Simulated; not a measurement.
**ScSbS3: one candidate of a structure search**

Aim: relax a trial structure of ScSbS3 and see where it ends.

Program: an electronic-structure code. Level of theory: DFT PBE, scalar-relativistic, plane waves, PAW. These are calculated values, not measurements.

## (1) The structure to begin with

Symmetry: P4/mmm, No. 123, tetragonal system. Conventional cell: a = 4.693 Å, b = 4.693 Å, c = 6.547 Å, α = 90.00°, β = 90.00°, γ = 90.00°. Around Sc (site symmetry 4/mmm) lie 4 S at 2.35 Å. Sb (site symmetry 4/mmm) has 2 S at 3.27 Å in its first shell of neighbours. Around S (site symmetry mmm) lie 2 Sc at 2.35 Å and 2 S at 2.35 Å. S (site symmetry 4/mmm) has 4 S at 2.35 Å and 2 Sb at 3.27 Å in its first shell of neighbours.

As a file:

```
CELL_PARAMETERS angstrom
4.69300 0.00000 0.00000
0.00000 4.69300 0.00000
0.00000 0.00000 6.54692
ATOMIC_POSITIONS crystal
Sc 0.00000 0.00000 0.00000
Sb 0.50000 0.50000 0.50000
S 0.00000 0.50000 0.00000
S 0.50000 0.00000 0.00000
S 0.50000 0.50000 0.00000
```

The cell is invented: random cell by space group and Wyckoff sites (P4/mmm, No. 123). The dimensions are guesses.

## (2) The guess as it stands, on a coarse mesh

Contents of input.yaml:

```yaml
crystal:
  lattice:
    - [4.69300154, 0.0, 0.0]
    - [0.0, 4.69300154, 0.0]
    - [0.0, 0.0, 6.54692397]
  atoms:
    - { symbol: Sc, position: [0.0, 0.0, 0.0] }
    - { symbol: Sb, position: [0.5, 0.5, 0.5] }
    - { symbol: S, position: [0.0, 0.5, 0.0] }
    - { symbol: S, position: [0.5, 0.0, 0.0] }
    - { symbol: S, position: [0.5, 0.5, 0.0] }
basis:
  ecutwfc: 420
kpoints:
  mp_grid: { grid: [4, 4, 4] }
hamiltonian:
  xc: pbe
scf:
  occupations: { method: gaussian, width: 0.1 }
  lower_state_search: "off"
output:
  forces: true
  stress: true
  eigenvalues: true
```

The run is started by

```
$ dft run input.yaml --threads 1 --pin off --max-ram 2560MiB --backend cpu --events-out ev --progress --plain --runs-dir out
```

The program printed (excerpt; [...] marks lines left out):

```text
[...]
SCF converged after 8 iterations
Free energy (F): -11325.923042 eV
[...]
E sigma→0 (E₀):  -11325.912290 eV
Entropy (-TS):   -0.021504 eV (-4.301 meV/atom)
Fermi energy:    5.378015 eV
[...]
--- Forces (eV/Å), atoms counted from 1 ---
  atom   1  Sc    -0.00000000     0.00000000     0.00000000
  atom   2  Sb     0.00000000    -0.00000000    -0.00000000
  atom   3  S     -0.00000000     0.00000000     0.00000000
  atom   4  S     -0.00000000    -0.00000000    -0.00000000
  atom   5  S     -0.00000000    -0.00000000    -0.00000000
[...]
--- Stress (GPa, compression-positive) ---
       12.160795       0.000000      -0.000000
        0.000000      12.160795       0.000000
       -0.000000       0.000000      -4.813316
  P = ⅓ Tr σ = 6.5028 GPa (65.028 kbar)
--- Band table (eV; the first three rows and the last of 18) ---
  k-point 0: bands = ["-44.7555", "-23.6199", "-23.6017", "-23.6017", "-23.5264", "-23.5253", "-23.5236", "-23.4341", "-23.4341", "-10.8539", "-7.5806", "-4.5968", "-2.9464", "-2.1327", "-2.1327", "-0.1204", "3.0021", "3.0021", "3.3546", "4.7076", "5.1436", "5.9283", "5.9283", "6.0768", [...]
[...]
```

Wall time 8.9 s (1 thread of Intel Xeon at 2.50GHz (Skylake/Cascade Lake), shared host); peak memory 0.42 GiB.

Read-out: pressure 6.5 GPa, largest force 0.00 eV/Å, gap on this mesh none (metal). A guess like this is first relaxed loosely on the coarse mesh.

## (3) Coarse relaxation

input.yaml, as its differences from that of step 2:

```diff
@@ -24 +24,6 @@
   eigenvalues: true
+relax:
+  adjacent_minimum: "off"
+  f_tol: 0.04
+  max_steps: 70
+  cell: { stress_tol: 0.4 }
```

The run is started by

```
$ dft run input.yaml --threads 1 --pin off --max-ram 2560MiB --backend cpu --events-out ev --progress --plain --runs-dir out
```

The program printed:

```text
Warning: RAYON_NUM_THREADS=1 ignored (pool sized by the plan → 1); use --threads N
Engine: dft, x86_64-unknown-linux-gnu
Pseudopotentials: kind: paw
Pseudopotential: Sc, paw, valence charge 11, recommended cutoff 420 eV (normal), Sc.paw
Pseudopotential: Sb, paw, valence charge 15, recommended cutoff 420 eV (normal), Sb.paw
Pseudopotential: S, paw, valence charge 6, recommended cutoff 420 eV (normal), S.paw
Functional definition: PBE
  parameter kappa = 0.804
  parameter beta = 0.06672455060314922
  exchange = pbe_x(kappa = kappa, mu = beta*pi^2/3)
  correlation = pbe_c(beta = beta)
Crystal: 5 atoms, lattice volume = 144.191 Å³
Basis set: ecut = 420 eV, 2805 PW (Γ), exchange–correlation on 64×64×90 points (8 copies of the dense FFT grid, shifted against one another)
Bands: 27, of which v1, the nominal top of the filled ones, is band 22 counted from 1 (21 counted from 0)
Symmetry: 16 space group operations
Space group: P4/mmm (ITA 123), of the structure as read, at distance tolerance 5.2e-5 Å
k-points: 18 of 64
Non-local potential: Sc, projectors of the file, l = 0: 3, l = 1: 2, l = 2: 3, l = 3: 1
Non-local potential: Sb, projectors of the file, l = 0: 2, l = 1: 2, l = 2: 2, l = 3: 2
Non-local potential: S, projectors of the file, l = 0: 2, l = 1: 2, l = 2: 2
PAW form: soft (Blöchl's): semilocal exchange-correlation on the pseudo side does not see the compensation charge
PAW one-centre angular grid: Sc, 590 points (default); XC on 64 Gauss nodes
PAW one-centre angular grid: Sb, 590 points (default); XC on 64 Gauss nodes
PAW one-centre angular grid: S, 110 points (default); XC on 64 Gauss nodes
Initial density: superposition of atomic densities (neutral atoms: chi_scale 0, normalization atom), corrected by the library's trained network
Initial wavefunctions: pseudopotential atomic-orbital guess
Functional: x = pbe(κ = 0.804, μ = 0.2195149727645171), c = pbe(β = 0.06672455060314922)
SCF iter   1: F=—  HF=-11325.934392 eV  |F-HF|=—  |Δ(HF+E_count)|=         —  Δρ=5.01e-3  dr2=8.68e-2  ethr=1.77e-3  ⟨swp⟩=5.6  Hψ=2096  notcnv=0
preconditioner: auto → LDOS  [metal: Δε(μ)=0.076 eV  Ē_g=7.267 eV  σ=0.100 eV  W_gap=0.39  n_scr=28 (ndim 8)  ℏωp=15.8 eV  f_vac=0.092  D(μ)=4.39/eV (n_scr^D=36)  β→1.0]
SCF iter   2: F=—  HF=-11325.925659 eV  |F-HF|=—  |Δ(HF+E_count)|=   8.73e-3  Δρ=2.60e-3  dr2=1.78e-2  ethr=1.97e-4  ⟨swp⟩=2.3  Hψ=906  notcnv=0  defer=6
SCF iter   3: F=—  HF=-11325.922718 eV  |F-HF|=—  |Δ(HF+E_count)|=   2.94e-3  Δρ=6.80e-4  dr2=1.47e-3  ethr=4.04e-5  ⟨swp⟩=2.1  Hψ=753  notcnv=0  defer=6
SCF iter   4: F=—  HF=-11325.922912 eV  |F-HF|=—  |Δ(HF+E_count)|=   1.94e-4  Δρ=3.04e-4  dr2=2.48e-4  ethr=3.35e-6  ⟨swp⟩=2.0  Hψ=678  notcnv=0  defer=6
SCF iter   5: F=—  HF=-11325.922964 eV  |F-HF|=—  |Δ(HF+E_count)|=   5.21e-5  Δρ=1.73e-4  dr2=9.76e-5  ethr=5.63e-7  ⟨swp⟩=2.0  Hψ=707  notcnv=0  defer=6
SCF iter   6: F=—  HF=-11325.923043 eV  |F-HF|=—  |Δ(HF+E_count)|=   7.88e-5  Δρ=5.11e-5  dr2=1.21e-5  ethr=2.22e-7  ⟨swp⟩=2.1  Hψ=663  notcnv=0  defer=6
SCF iter   7: F=—  HF=-11325.923042 eV  |F-HF|=—  |Δ(HF+E_count)|=   1.20e-6  Δρ=1.12e-5  dr2=5.67e-7  ethr=2.76e-8  ⟨swp⟩=2.0  Hψ=669  notcnv=0  defer=6
SCF iter   8: F=-11325.923042 eV  HF=-11325.923042 eV  |F-HF|=1.59e-8  |Δ(HF+E_count)|=   1.88e-8  Δρ=3.99e-6  dr2=3.96e-8  ethr=2.27e-10  ⟨swp⟩=7.1  Hψ=2066  notcnv=0
SCF 1 converged in 8 iterations: F = -11325.923042 eV  dr2 = 3.96e-8
relax step   1: F+E_penalty+E_count = -11325.92304209 eV  Δ(F+E_penalty+E_count) = +0.000e0 eV  max|allowed force component| = 1.609e-28 eV/Å  Δτ_max = 0.0000 Å  P = +6.503 GPa  Ω = 144.191 Å³  (8 SCF iters, dr2 threshold 1.00e-7 eV, accepted)
Crystal: 5 atoms, lattice volume = 148.260 Å³
Basis set: ecut = 420 eV, 2897 PW (Γ), exchange–correlation on 64×64×90 points (8 copies of the dense FFT grid, shifted against one another)
Initial density: handed on by an earlier stage of this run
Initial wavefunctions: those handed on with the density
iter 1 solved again at ethr=4.49e-4 eV; its pass at ethr=3.10e-3 eV (dr2=1.98e-1 eV) is discarded
SCF iter   1: F=—  HF=-11326.668558 eV  |F-HF|=—  |Δ(HF+E_count)|=         —  Δρ=6.97e-3  dr2=1.99e-1  ethr=4.49e-4  ⟨swp⟩=1.0  Hψ=3244  notcnv=0
preconditioner: auto → LDOS  [metal: Δε(μ)=0.013 eV  Ē_g=6.975 eV  σ=0.100 eV  W_gap=0.07  n_scr=28 (ndim 8)  ℏωp=15.6 eV  f_vac=0.064  D(μ)=6.03/eV (n_scr^D=40)  β→1.0]
SCF iter   2: F=—  HF=-11326.641604 eV  |F-HF|=—  |Δ(HF+E_count)|=   2.70e-2  Δρ=2.85e-3  dr2=8.44e-3  ethr=4.49e-4  ⟨swp⟩=2.2  Hψ=751  notcnv=0
SCF iter   3: F=—  HF=-11326.639881 eV  |F-HF|=—  |Δ(HF+E_count)|=   1.72e-3  Δρ=5.50e-4  dr2=1.29e-3  ethr=1.92e-5  ⟨swp⟩=2.1  Hψ=853  notcnv=0
SCF iter   4: F=—  HF=-11326.639848 eV  |F-HF|=—  |Δ(HF+E_count)|=   3.32e-5  Δρ=2.55e-4  dr2=2.21e-4  ethr=2.93e-6  ⟨swp⟩=2.0  Hψ=646  notcnv=0
SCF iter   5: F=—  HF=-11326.639819 eV  |F-HF|=—  |Δ(HF+E_count)|=   2.88e-5  Δρ=8.91e-5  dr2=3.96e-5  ethr=5.02e-7  ⟨swp⟩=2.4  Hψ=658  notcnv=0
SCF iter   6: F=—  HF=-11326.639818 eV  |F-HF|=—  |Δ(HF+E_count)|=   8.50e-7  Δρ=3.40e-5  dr2=4.53e-6  ethr=8.99e-8  ⟨swp⟩=2.1  Hψ=647  notcnv=0
SCF iter   7: F=-11326.639818 eV  HF=-11326.639818 eV  |F-HF|=5.08e-9  |Δ(HF+E_count)|=   2.22e-7  Δρ=9.90e-6  dr2=2.02e-7  ethr=1.14e-9  ⟨swp⟩=4.4  Hψ=2077  notcnv=0
SCF 2 converged in 7 iterations: F = -11326.639818 eV  dr2 = 2.02e-7
relax step   2: F+E_penalty+E_count = -11326.63981785 eV  Δ(F+E_penalty+E_count) = -7.168e-1 eV  max|allowed force component| = 1.523e-29 eV/Å  Δτ_max = 0.0000 Å  P = +0.697 GPa  Ω = 148.260 Å³  energy of the carried Pulay correction = -3.766e-4 eV  (7 SCF iters, dr2 threshold 5.00e-7 eV, accepted)
Crystal: 5 atoms, lattice volume = 143.898 Å³
Basis set: ecut = 420 eV, 2815 PW (Γ), exchange–correlation on 64×64×90 points (8 copies of the dense FFT grid, shifted against one another)
iter 1 solved again at ethr=1.65e-4 eV; its pass at ethr=3.10e-3 eV (dr2=7.27e-2 eV) is discarded
SCF iter   1: F=—  HF=-11326.853345 eV  |F-HF|=—  |Δ(HF+E_count)|=         —  Δρ=4.59e-3  dr2=7.14e-2  ethr=1.65e-4  ⟨swp⟩=1.7  Hψ=2931  notcnv=0
preconditioner: auto → LDOS  [metal: Δε(μ)=0.027 eV  Ē_g=6.964 eV  σ=0.100 eV  W_gap=0.15  n_scr=28 (ndim 8)  ℏωp=15.8 eV  f_vac=0.054  D(μ)=7.17/eV (n_scr^D=64)  β→1.0]
SCF iter   2: F=—  HF=-11326.843747 eV  |F-HF|=—  |Δ(HF+E_count)|=   9.60e-3  Δρ=1.27e-3  dr2=1.83e-3  ethr=1.62e-4  ⟨swp⟩=2.2  Hψ=704  notcnv=0
SCF iter   3: F=—  HF=-11326.844205 eV  |F-HF|=—  |Δ(HF+E_count)|=   4.58e-4  Δρ=3.39e-4  dr2=2.83e-4  ethr=4.17e-6  ⟨swp⟩=2.0  Hψ=717  notcnv=0
SCF iter   4: F=—  HF=-11326.844133 eV  |F-HF|=—  |Δ(HF+E_count)|=   7.21e-5  Δρ=1.35e-4  dr2=5.03e-5  ethr=6.44e-7  ⟨swp⟩=2.3  Hψ=711  notcnv=0
SCF iter   5: F=—  HF=-11326.844135 eV  |F-HF|=—  |Δ(HF+E_count)|=   2.37e-6  Δρ=5.99e-5  dr2=1.68e-5  ethr=1.14e-7  ⟨swp⟩=2.2  Hψ=708  notcnv=0
SCF iter   6: F=—  HF=-11326.844135 eV  |F-HF|=—  |Δ(HF+E_count)|=   6.52e-7  Δρ=2.61e-5  dr2=3.03e-6  ethr=3.82e-8  ⟨swp⟩=2.1  Hψ=670  notcnv=0
SCF iter   7: F=-11326.844134 eV  HF=-11326.844134 eV  |F-HF|=1.45e-7  |Δ(HF+E_count)|=   4.40e-7  Δρ=7.78e-6  dr2=2.32e-7  ethr=1.14e-9  ⟨swp⟩=3.4  Hψ=1880  notcnv=0
the search or the solves at the SCF's close seem to have found levels that the self-consistency loop had missed (the run counts 2). By its estimate they hold under 1e-12 electrons; where the run keeps them, the occupations were computed again with them
SCF 3 converged in 7 iterations: F = -11326.844134 eV  dr2 = 2.32e-7
relax step   3: F+E_penalty+E_count = -11326.84413404 eV  Δ(F+E_penalty+E_count) = -2.043e-1 eV  max|allowed force component| = 5.901e-29 eV/Å  Δτ_max = 0.0000 Å  P = -0.202 GPa  Ω = 143.898 Å³  energy of the carried Pulay correction = +1.382e-5 eV  (7 SCF iters, dr2 threshold 5.00e-7 eV, accepted)
Crystal: 5 atoms, lattice volume = 138.006 Å³
Basis set: ecut = 420 eV, 2743 PW (Γ), exchange–correlation on 64×64×90 points (8 copies of the dense FFT grid, shifted against one another)
iter 1 solved again at ethr=2.26e-4 eV; its pass at ethr=3.10e-3 eV (dr2=9.92e-2 eV) is discarded
SCF iter   1: F=—  HF=-11326.973423 eV  |F-HF|=—  |Δ(HF+E_count)|=         —  Δρ=5.31e-3  dr2=9.74e-2  ethr=2.26e-4  ⟨swp⟩=1.0  Hψ=2825  notcnv=0
preconditioner: auto → LDOS  [metal: Δε(μ)=0.105 eV  Ē_g=7.048 eV  σ=0.100 eV  W_gap=0.50  n_scr=28 (ndim 8)  ℏωp=16.1 eV  f_vac=0.044  D(μ)=4.95/eV (n_scr^D=32)  β→1.0]
SCF iter   2: F=—  HF=-11326.963433 eV  |F-HF|=—  |Δ(HF+E_count)|=   9.99e-3  Δρ=3.32e-3  dr2=3.87e-2  ethr=2.21e-4  ⟨swp⟩=2.2  Hψ=736  notcnv=0
SCF iter   3: F=—  HF=-11326.959303 eV  |F-HF|=—  |Δ(HF+E_count)|=   4.13e-3  Δρ=4.82e-4  dr2=8.78e-4  ethr=8.79e-5  ⟨swp⟩=2.0  Hψ=695  notcnv=0
SCF iter   4: F=—  HF=-11326.959324 eV  |F-HF|=—  |Δ(HF+E_count)|=   2.15e-5  Δρ=2.51e-4  dr2=2.60e-4  ethr=2.00e-6  ⟨swp⟩=2.0  Hψ=621  notcnv=0
SCF iter   5: F=—  HF=-11326.959176 eV  |F-HF|=—  |Δ(HF+E_count)|=   1.48e-4  Δρ=6.89e-5  dr2=2.21e-5  ethr=5.91e-7  ⟨swp⟩=2.0  Hψ=625  notcnv=0
SCF iter   6: F=—  HF=-11326.959174 eV  |F-HF|=—  |Δ(HF+E_count)|=   1.65e-6  Δρ=2.82e-5  dr2=1.20e-6  ethr=5.02e-8  ⟨swp⟩=2.7  Hψ=826  notcnv=0
SCF iter   7: F=-11326.959174 eV  HF=-11326.959174 eV  |F-HF|=7.55e-8  |Δ(HF+E_count)|=   6.87e-8  Δρ=8.20e-6  dr2=1.66e-7  ethr=1.14e-9  ⟨swp⟩=6.6  Hψ=2124  notcnv=0
SCF 4 converged in 7 iterations: F = -11326.959174 eV  dr2 = 1.66e-7
relax step   4: F+E_penalty+E_count = -11326.95917417 eV  Δ(F+E_penalty+E_count) = -1.150e-1 eV  max|allowed force component| = 2.055e-29 eV/Å  Δτ_max = 0.0000 Å  P = -0.156 GPa  Ω = 138.006 Å³  energy of the carried Pulay correction = +5.629e-4 eV  (7 SCF iters, dr2 threshold 5.00e-7 eV, accepted)
Crystal: 5 atoms, lattice volume = 135.659 Å³
Basis set: ecut = 420 eV, 2655 PW (Γ), exchange–correlation on 64×64×90 points (8 copies of the dense FFT grid, shifted against one another)
iter 1 solved again at ethr=2.66e-5 eV; its pass at ethr=3.10e-3 eV (dr2=1.17e-2 eV) is discarded
SCF iter   1: F=—  HF=-11326.968043 eV  |F-HF|=—  |Δ(HF+E_count)|=         —  Δρ=1.84e-3  dr2=1.14e-2  ethr=2.66e-5  ⟨swp⟩=2.0  Hψ=2760  notcnv=0
preconditioner: auto → LDOS  [metal: Δε(μ)=0.043 eV  Ē_g=7.158 eV  σ=0.100 eV  W_gap=0.24  n_scr=26 (ndim 8)  ℏωp=16.3 eV  f_vac=0.045  D(μ)=5.33/eV (n_scr^D=40)  β→1.0]
SCF iter   2: F=—  HF=-11326.966779 eV  |F-HF|=—  |Δ(HF+E_count)|=   1.26e-3  Δρ=1.20e-3  dr2=4.72e-3  ethr=2.60e-5  ⟨swp⟩=2.0  Hψ=649  notcnv=0
SCF iter   3: F=—  HF=-11326.966230 eV  |F-HF|=—  |Δ(HF+E_count)|=   5.50e-4  Δρ=2.12e-4  dr2=1.13e-4  ethr=1.07e-5  ⟨swp⟩=2.0  Hψ=563  notcnv=0
SCF iter   4: F=—  HF=-11326.966122 eV  |F-HF|=—  |Δ(HF+E_count)|=   1.08e-4  Δρ=1.00e-4  dr2=4.02e-5  ethr=2.58e-7  ⟨swp⟩=2.1  Hψ=704  notcnv=0
SCF iter   5: F=—  HF=-11326.966118 eV  |F-HF|=—  |Δ(HF+E_count)|=   3.48e-6  Δρ=3.17e-5  dr2=5.28e-6  ethr=9.14e-8  ⟨swp⟩=1.8  Hψ=586  notcnv=0
SCF iter   6: F=-11326.966117 eV  HF=-11326.966117 eV  |F-HF|=8.06e-8  |Δ(HF+E_count)|=   8.49e-7  Δρ=8.55e-6  dr2=1.63e-7  ethr=1.14e-9  ⟨swp⟩=3.8  Hψ=2043  notcnv=0
SCF 5 converged in 6 iterations: F = -11326.966117 eV  dr2 = 1.63e-7
relax step   5: F+E_penalty+E_count = -11326.96611721 eV  Δ(F+E_penalty+E_count) = -6.943e-3 eV  max|allowed force component| = 3.976e-29 eV/Å  Δτ_max = 0.0000 Å  P = +0.150 GPa  Ω = 135.659 Å³  energy of the carried Pulay correction = +7.883e-4 eV  (6 SCF iters, dr2 threshold 5.00e-7 eV, accepted)
Basis set: ecut = 420 eV, 2655 PW (Γ), exchange–correlation on 72×72×80 points (8 copies of the dense FFT grid, shifted against one another)
Initial wavefunctions: pseudopotential atomic-orbital guess (no wavefunctions were taken with the density)
iter 1 solved again at ethr=3.55e-8 eV; its pass at ethr=3.10e-3 eV (dr2=1.56e-5 eV) is discarded
SCF iter   1: F=—  HF=-11326.965838 eV  |F-HF|=—  |Δ(HF+E_count)|=         —  Δρ=9.99e-5  dr2=1.68e-6  ethr=3.55e-8  ⟨swp⟩=3.4  Hψ=3574  notcnv=0
preconditioner: auto → LDOS  [metal: Δε(μ)=0.058 eV  Ē_g=7.196 eV  σ=0.100 eV  W_gap=0.31  n_scr=26 (ndim 8)  ℏωp=16.3 eV  f_vac=0.048  D(μ)=5.41/eV (n_scr^D=40)  β→1.0]
SCF iter   2: F=—  HF=-11326.966130 eV  |F-HF|=—  |Δ(HF+E_count)|=   2.92e-4  Δρ=1.17e-5  dr2=1.97e-7  ethr=3.82e-9  ⟨swp⟩=2.0  Hψ=890  notcnv=0
SCF iter   3: F=—  HF=-11326.966130 eV  |F-HF|=—  |Δ(HF+E_count)|=   2.76e-8  Δρ=4.16e-6  dr2=4.95e-8  ethr=4.47e-10  ⟨swp⟩=2.9  Hψ=944  notcnv=0
SCF iter   4: F=—  HF=-11326.966130 eV  |F-HF|=—  |Δ(HF+E_count)|=   2.82e-9  Δρ=1.60e-6  dr2=7.31e-9  ethr=1.12e-10  ⟨swp⟩=1.9  Hψ=521  notcnv=0
SCF iter   5: F=—  HF=-11326.966130 eV  |F-HF|=—  |Δ(HF+E_count)|=  6.38e-10  Δρ=1.08e-6  dr2=3.53e-9  ethr=7.27e-12  ⟨swp⟩=4.5  Hψ=1623  notcnv=0
SCF iter   6: F=-11326.966130 eV  HF=-11326.966130 eV  |F-HF|=4.91e-11  |Δ(HF+E_count)|=  3.22e-10  Δρ=1.65e-7  dr2=8.32e-11  ethr=7.27e-12  ⟨swp⟩=4.0  Hψ=1550  notcnv=0
SCF 6 converged in 6 iterations: F = -11326.966130 eV  dr2 = 8.32e-11
relax step   6: F+E_penalty+E_count = -11326.96612966 eV  Δ(F+E_penalty+E_count) = -1.245e-5 eV  max|allowed force component| = 9.466e-30 eV/Å  Δτ_max = 0.0000 Å  P = +0.152 GPa  Ω = 135.659 Å³  stress off target by 3.69e-1 GPa  SCF on the basis re-selected at this cell (its energy is not comparable with the rows above)  (6 SCF iters)
basis re-selected at this cell: Δ(F+E_penalty+E_count) = -1.245e-5 eV, ΔP = +0.002 GPa vs the last step (what re-selecting the basis moved, of the pressure what is left beyond the Pulay correction that the steps carried, after the strain that the cell walked since its last selection, with what the two solves' SCF thresholds leave and, on support functions, any second-order correction that the steps lacked; it is no measure of the basis error at this ecutwfc). The dense FFT grid was sized anew with the basis: this SCF ran on 36×36×40 points, the steps before it on 32×32×45, so part of this shift can come from that change (see relax.cell in the input reference). This SCF's stress stands 3.69e-1 GPa from its target on what of the cell is left free (relax.cell.stress_tol is 4.00e-1 GPa) and its largest allowed force component is 9.47e-30 eV/Å (relax.f_tol is 4.00e-2 eV/Å): within both
SCF converged after 6 iterations
Free energy (F): -11326.966130 eV
Harris-Foulkes:  -11326.966130 eV  (|F-HF|=4.91e-11)
Internal energy: -11326.939060 eV  (E = F + TS)
E sigma→0 (E₀):  -11326.952595 eV
Entropy (-TS):   -0.027069 eV (-5.414 meV/atom)
Fermi energy:    6.312992 eV
--- Per-component energies (eV) ---
  E_band       = -451.614140
  E_kinetic    = 784.609208
  E_local      = -3503.049899  (includes V_loc(G=0)·N_el)
  E_nonlocal   = 529.720528
  E_hartree    = 1422.342066
  E_xc         = -532.288000
  E_vxc        = -485.265169  (∫ρ·V_xc dr)
  E_paw        = -7329.793458  (= ΣΔE_a)
  E_vpaw       = -622.312987  (= ΣTr[D̂ρ^β])
  E_aug_tail   = 0.000014  (compensation charges beyond the density's cutoff)
  E_ewald      = -2698.479518
  E_smearing   = -0.027069  (= −TS)
  E_closure    = -0.000000  (closes the sum)
  Σ components = -11326.966130   (vs F -11326.966130, Δ=0.00e0)
--- Forces (eV/Å), atoms counted from 1 ---
  atom   1  Sc    -0.00000000     0.00000000     0.00000000
  atom   2  Sb     0.00000000     0.00000000     0.00000000
  atom   3  S     -0.00000000    -0.00000000     0.00000000
  atom   4  S     -0.00000000    -0.00000000     0.00000000
  atom   5  S      0.00000000    -0.00000000     0.00000000
  max |Σ_I F_I| component: 1.58e-29 eV/Å
--- Stress (GPa, compression-positive) ---
        0.043578      -0.000000       0.000000
       -0.000000       0.043578       0.000000
        0.000000       0.000000       0.369390
  P = ⅓ Tr σ = 0.1522 GPa (1.522 kbar)
--- Band table (eV; the first three rows and the last of 18) ---
  k-point 0: bands = ["-44.3851", "-23.0805", "-22.9966", "-22.9966", "-22.7710", "-22.7151", "-22.7151", "-22.5670", "-22.5663", "-9.6964", "-6.7744", "-4.9506", "-1.7457", "-0.9898", "-0.9898", "-0.0284", "3.3383", "3.3383", "3.9799", "4.3951", "6.1138", "6.6787", "6.6787", "6.7773", "6.8361", "6.8361", "7.7869"]
  k-point 1: bands = ["-44.3851", "-23.0806", "-22.9966", "-22.9966", "-22.7702", "-22.7151", "-22.7151", "-22.5670", "-22.5663", "-9.6714", "-6.7719", "-4.9186", "-2.6645", "-0.9572", "-0.9572", "1.5426", "3.3450", "3.3450", "3.9000", "4.3105", "5.9447", "5.9447", "6.1213", "7.0669", "7.2733", "7.2733", "7.7919"]
  k-point 2: bands = ["-44.3851", "-23.0807", "-22.9966", "-22.9966", "-22.7695", "-22.7152", "-22.7152", "-22.5670", "-22.5663", "-9.6458", "-6.7695", "-4.8761", "-3.2024", "-0.9237", "-0.9237", "3.0116", "3.3517", "3.3517", "3.8239", "4.7546", "5.5665", "5.5665", "6.1251", "6.1288", "7.3778", "7.3778", "7.6074"]
  k-point 17: bands = ["-44.3848", "-23.0803", "-23.0076", "-23.0076", "-22.7693", "-22.7153", "-22.7153", "-22.5672", "-22.5656", "-8.3063", "-7.1882", "-7.1882", "-2.8934", "0.4435", "2.0411", "2.3080", "2.3080", "3.5511", "3.7050", "3.7050", "3.7615", "4.2749", "6.6882", "6.6965", "6.6965", "7.4949", "7.9448"]
--- Relaxed structure (5 steps of the walk, 5 accepted, 1 SCFs on fresh bases) ---
  F+E_penalty+E_count = -11326.96612966 eV   max|allowed force component| = 9.466e-30 eV/Å   (the final SCF, on the basis selected at the relaxed cell)
  cell:  # Å, volume = 135.6587 Å³
    - [4.975361506190657, 9.264530611789008e-34, -4.8154016926637924e-33]
    - [-1.0772710013708148e-34, 4.975361506190657, -1.8313607023303852e-34]
    - [-7.67950672785461e-33, -2.554821083609283e-34, 5.480223020607075]
  atoms:
    - { symbol: Sc, position: [6.784751785867401e-34, -9.730495077261782e-34, -1.9709608186261675e-34] }
    - { symbol: Sb, position: [0.49999999999999994, 0.49999999999999994, 0.49999999999999994] }
    - { symbol: S, position: [1.6100735579740855e-34, 0.49999999999999994, -3.403331772694216e-34] }
    - { symbol: S, position: [0.49999999999999994, 2.6287060816265794e-33, 5.366708437050951e-34] }
    - { symbol: S, position: [0.49999999999999994, 0.49999999999999994, 3.876307211678901e-34] }
```

It took 62 s on 1 thread of Intel Xeon at 2.50GHz (Skylake/Cascade Lake), shared host; peak memory 0.45 GiB.

Step by step:

| step | energy from step 1 (eV/cell) | largest force component (eV/Å) | pressure (GPa) | volume (Å³) |
| --- | --- | --- | --- | --- |
| 1 | 0.0000 | 0.0000 | 6.50 | 144.19 |
| 2 | -0.7168 | 0.0000 | 0.70 | 148.26 |
| 3 | -0.9211 | 0.0000 | -0.20 | 143.90 |
| 4 | -1.0361 | 0.0000 | -0.16 | 138.01 |
| 5 | -1.0431 | 0.0000 | 0.15 | 135.66 |
| 6 | -1.0431 | 0.0000 | 0.15 | 135.66 |

Step 1 is the start. Step 6 repeats the geometry before it on a plane-wave basis chosen anew for that cell, so its energy need not be comparable with the rows above.

|  | before | after | change |
| --- | --- | --- | --- |
| a (Å) | 4.693 | 4.975 | +6.0 % |
| b (Å) | 4.693 | 4.975 | +6.0 % |
| c (Å) | 6.547 | 5.480 | -16.3 % |
| volume (Å³/atom) | 28.84 | 27.13 | -5.9 % |
| shortest distance (Å) | 2.347 | 2.488 | +6.0 % |
| space group (0.01 Å) | P4/mmm | P4/mmm | same |

The run keeps the 16 symmetry operations of the start, so it could not have lowered the symmetry.

(Part 1 of 2 ends here.)
